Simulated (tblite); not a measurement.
# C3H7F4GeN: the cost of one run

Programs: tblite 0.8.0 and PySCF 2.14.0, with density-fitted response routines of our own. Each step states its level of theory. These are calculated values for one molecule in the gas phase, unless marked as measured. Atoms are numbered from 0 throughout.

### 1 The molecule as given

16 atoms, charge 0, multiplicity 1; geometry from: force field or distance geometry start.

Bonds of the start (Å): C0–Ge1 1.93, Ge1–F2 1.75, Ge1–N3 1.88, N3–C4 1.47, C4–C5 1.53, C5–F6 1.38, C5–F7 1.40, C5–F8 1.38, C0–H9 1.12, C0–H10 1.11, C0–H11 1.11, Ge1–H12 1.57, N3–H13 1.04, C4–H14 1.11, C4–H15 1.11.

### 2 Optimising the geometry with GFN2-xTB

The job: settings as JSON, then the geometry in Å.

```
{"job": {"kind": "relax", "xc": "GFN2-xTB", "basis": "xTB"}, "charge": 0, "multiplicity": 1}
C     -2.451600     0.162400     0.078000
Ge    -1.001200     0.677100     1.245700
F     -1.330400     2.241300     1.960800
N      0.601000     0.773200     0.276100
C      0.974000    -0.580700    -0.149700
C      2.338000    -0.556000    -0.839000
F      2.700400    -1.837800    -1.203700
F      3.300400    -0.048500     0.038200
F      2.303800     0.232600    -1.969300
H     -3.416300     0.177400     0.652600
H     -2.525400     0.882500    -0.765300
H     -2.286000    -0.858400    -0.315600
H     -0.864400    -0.372400     2.400900
H      0.403100     1.345600    -0.564000
H      0.216700    -0.967500    -0.869900
H      1.030400    -1.261900     0.730800
```

Started as:

```sh
$ OMP_NUM_THREADS=1 python probes_run.py task.json out
```

This one command runs all jobs of the session in turn.

**Question.** How long does this first job take on 1 thread of Arm Neoverse N1, shared host, and how much memory does it need?

About 2.8 s, with a peak of 0.18 GiB.
